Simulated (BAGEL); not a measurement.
# TiCl2O (TiOCl2): RI-MP2/def2-SVPD (density fitting with qzvpp-jkfit)

What is the energy change on altering one bond length of TiCl2O (TiOCl2) at RI-MP2/def2-SVPD (density fitting with qzvpp-jkfit)? 

The calculation is run with BAGEL 1.2.2.

7 further runs of the same task are left out: 5 that didn't finish, 2 set aside as unsound or not needed.

## Step 1: The system as given

TiCl2O has 4 atoms, charge 0, and is taken as a singlet. SMILES: `[O]=[Ti]([Cl])[Cl]`. The shape comes from GFN2-xTB, which is rough for such elements, and wasn't checked as a minimum.

Bond lengths: Ti1–O2 1.589 Å, Ti1–Cl3 2.146 Å, Ti1–Cl4 2.146 Å. Angles: O2–Ti1–Cl3 106.5°, O2–Ti1–Cl4 106.6°, Cl3–Ti1–Cl4 103.6°.

## Step 2: A single-point energy at RI-MP2/def2-SVPD (density fitting with qzvpp-jkfit)

File input.json:

```json
{ "bagel" : [

{
  "title" : "molecule",
  "basis" : "def2-svpd.json",
  "df_basis" : "qzvpp-jkfit",
  "angstrom" : "true",
  "geometry" : [
    { "atom" : "Ti", "xyz" : [       0.140340,      -0.004470,       0.578720 ] },
    { "atom" : "O", "xyz" : [       1.608710,      -0.021050,      -0.027370 ] },
    { "atom" : "Cl", "xyz" : [      -0.851130,       1.699370,      -0.270280 ] },
    { "atom" : "Cl", "xyz" : [      -0.897930,      -1.673840,      -0.281080 ] }
  ]
},

{
  "title" : "hf",
  "charge" : 0
},

{
  "title" : "mp2",
  "charge" : 0,
  "ncore" : 16
}

]}
```

The basis set def2-SVPD is read from a file made from the Basis Set Exchange's data (not shown).

Started as:

```console
$ BAGEL_NUM_THREADS=1 BAGEL input.json > input.out
```

Standard output:

```text
* using 1 threads per process

  ===============================================================
  ===============================================================

  *** Geometry ***

  { "atom" : "Ti", "xyz" : [      0.265204,     -0.008447,      1.093622 ] },
  { "atom" : "O", "xyz" : [      3.040021,     -0.039779,     -0.051722 ] },
  { "atom" : "Cl", "xyz" : [     -1.608403,      3.211344,     -0.510755 ] },
  { "atom" : "Cl", "xyz" : [     -1.696842,     -3.163099,     -0.531164 ] },

  Number of auxiliary basis functions:      597

  Since a DF basis is specified, we compute 2- and 3-index integrals:
    o Being stored without compression. Storage requirement is 0.059 GB

  Number of basis functions:      111
  Number of electrons      :       64

    * METHOD: MOLECULE                             1.12

  *** RHF ***

  === Nuclear Repulsion ===
   336.1848842054

      * DIIS with orbital gradients will be used.

  === RHF iteration (def2-svpd.json) ===
      0      -1841.23917500          0.02620304           0.35
      1      -1836.82496619          0.09317186           0.32
      2      -1841.88377665          0.00988415           0.33
      3      -1841.94418008          0.00255594           0.37
      4      -1841.94915288          0.00080086           0.28
      5      -1841.94982932          0.00019764           0.34
      6      -1841.94994583          0.00012628           0.31
      7      -1841.95002972          0.00006370           0.41
      8      -1841.95005149          0.00003008           0.31
      9      -1841.95005663          0.00001387           0.34
     10      -1841.95005724          0.00000592           0.41
     11      -1841.95005732          0.00000318           0.43
     12      -1841.95005734          0.00000246           0.34
     13      -1841.95005736          0.00000113           0.35
     14      -1841.95005737          0.00000055           0.38
     15      -1841.95005737          0.00000032           0.34
     16      -1841.95005737          0.00000019           0.34
     17      -1841.95005737          0.00000008           0.36
     18      -1841.95005737          0.00000006           0.39
     19      -1841.95005737          0.00000003           0.32
     20      -1841.95005737          0.00000001           0.31
     21      -1841.95005737          0.00000001           0.36
     22      -1841.95005737          0.00000001           0.28
    * SCF iteration converged.

    * Permanent dipole moment:
           (    0.233035,     0.006853,    -2.053461) a.u.

    * METHOD: HF                                   8.73

  *** RHF ***

  === Nuclear Repulsion ===
   336.1848842054

      * DIIS with orbital gradients will be used.

  === RHF iteration (def2-svpd.json) ===
      0      -1841.95005737          0.00000001           0.33
    * SCF iteration converged.

    * Permanent dipole moment:
           (    0.233035,     0.006853,    -2.053460) a.u.

  === DF-MP2 calculation ===

    * freezing 16 orbitals
    * 3-index integral transformation done
    * assembly done

      MP2 correlation energy:   -0.8488146846      0.21

      MP2 total energy:       -1842.7988720517

    * METHOD: MP2                                  0.87

  ===============================================================
```

Run time: 11 s. Hardware: 1 thread of Intel Xeon at 2.50GHz (Skylake/Cascade Lake), shared host.

## Step 3: The distorted shape, same level

File mp2.json:

```json
{ "bagel" : [

{
  "title" : "molecule",
  "basis" : "def2-svpd.json",
  "df_basis" : "qzvpp-jkfit",
  "angstrom" : true,
  "geometry" : [
    { "atom" : "Ti", "xyz" : [       0.437793,      -0.515642,       0.833430 ] },
    { "atom" : "O", "xyz" : [       1.906163,      -0.532222,       0.227340 ] },
    { "atom" : "Cl", "xyz" : [      -0.851130,       1.699370,      -0.270280 ] },
    { "atom" : "Cl", "xyz" : [      -0.600477,      -2.185012,      -0.026370 ] }
  ]
},

{
  "title" : "hf"
},

{
  "title" : "mp2",
  "ncore" : 16
}

]}
```

The basis set def2-SVPD is read from a file made from the Basis Set Exchange's data (not shown).

Started as:

```console
$ BAGEL_NUM_THREADS=1 BAGEL mp2.json > mp2.out
```

Standard output:

```text
* using 1 threads per process

  ===============================================================
  ===============================================================

  *** Geometry ***

  { "atom" : "Ti", "xyz" : [      0.827309,     -0.974422,      1.574954 ] },
  { "atom" : "O", "xyz" : [      3.602126,     -1.005754,      0.429610 ] },
  { "atom" : "Cl", "xyz" : [     -1.608403,      3.211344,     -0.510755 ] },
  { "atom" : "Cl", "xyz" : [     -1.134737,     -4.129074,     -0.049832 ] },

  Number of auxiliary basis functions:      597

  Since a DF basis is specified, we compute 2- and 3-index integrals:
    o Being stored without compression. Storage requirement is 0.059 GB

  Number of basis functions:      111
  Number of electrons      :       64

    * METHOD: MOLECULE                             1.09

  *** RHF ***

  === Nuclear Repulsion ===
   304.9800538251

      * DIIS with orbital gradients will be used.

  === RHF iteration (def2-svpd.json) ===
      0      -1841.12362966          0.02669042           0.32
      1      -1830.96783151          0.13154854           0.36
      2      -1841.67489201          0.01953336           0.38
      3      -1841.89104242          0.00513359           0.31
      4      -1841.91082328          0.00201329           0.32
      5      -1841.91407115          0.00027525           0.34
      6      -1841.91425967          0.00015609           0.34
      7      -1841.91438012          0.00010212           0.35
      8      -1841.91443270          0.00004920           0.32
      9      -1841.91445167          0.00001639           0.35
     10      -1841.91445298          0.00000749           0.33
     11      -1841.91445318          0.00000517           0.33
     12      -1841.91445324          0.00000315           0.34
     13      -1841.91445328          0.00000147           0.35
     14      -1841.91445329          0.00000085           0.33
     15      -1841.91445329          0.00000051           0.32
     16      -1841.91445330          0.00000023           0.27
     17      -1841.91445330          0.00000013           0.29
     18      -1841.91445330          0.00000008           0.33
     19      -1841.91445330          0.00000006           0.33
     20      -1841.91445330          0.00000003           0.27
     21      -1841.91445330          0.00000001           0.28
     22      -1841.91445330          0.00000001           0.32
    * SCF iteration converged.

    * Permanent dipole moment:
           (   -0.491915,     1.299953,    -2.496872) a.u.

    * METHOD: HF                                   8.29

  *** RHF ***

  === Nuclear Repulsion ===
   304.9800538251

      * DIIS with orbital gradients will be used.

  === RHF iteration (def2-svpd.json) ===
      0      -1841.91445330          0.00000001           0.31
    * SCF iteration converged.

    * Permanent dipole moment:
           (   -0.491915,     1.299954,    -2.496872) a.u.

  === DF-MP2 calculation ===

    * freezing 16 orbitals
    * 3-index integral transformation done
    * assembly done

      MP2 correlation energy:   -0.8509948521      0.18

      MP2 total energy:       -1842.7654481476

    * METHOD: MP2                                  0.84

  ===============================================================
```

It took 11 s on 1 thread of Intel Xeon at 2.50GHz (Skylake/Cascade Lake), shared host.

## Step 4: Results

Level: RI-MP2/def2-SVPD (density fitting with qzvpp-jkfit), 16 core orbitals frozen.

| quantity | value |
| --- | --- |
| first shape: total energy | -1842.79887 Eh |
| first shape: correlation energy (16 core orbitals frozen) | -848.8 mEh |
| distorted shape: total energy | -1842.76545 Eh |
| distorted shape: correlation energy (16 core orbitals frozen) | -851.0 mEh |
| energy change with the Ti1–Cl3 bond stretched from 2.146 to 2.790 Å | 0.910 eV |

What this shows: With the Ti1–Cl3 bond stretched from 2.146 to 2.790 Å the energy rises by 0.91 eV (21.0 kcal/mol). The first shape isn't relaxed at this level, so the change isn't measured from a minimum.
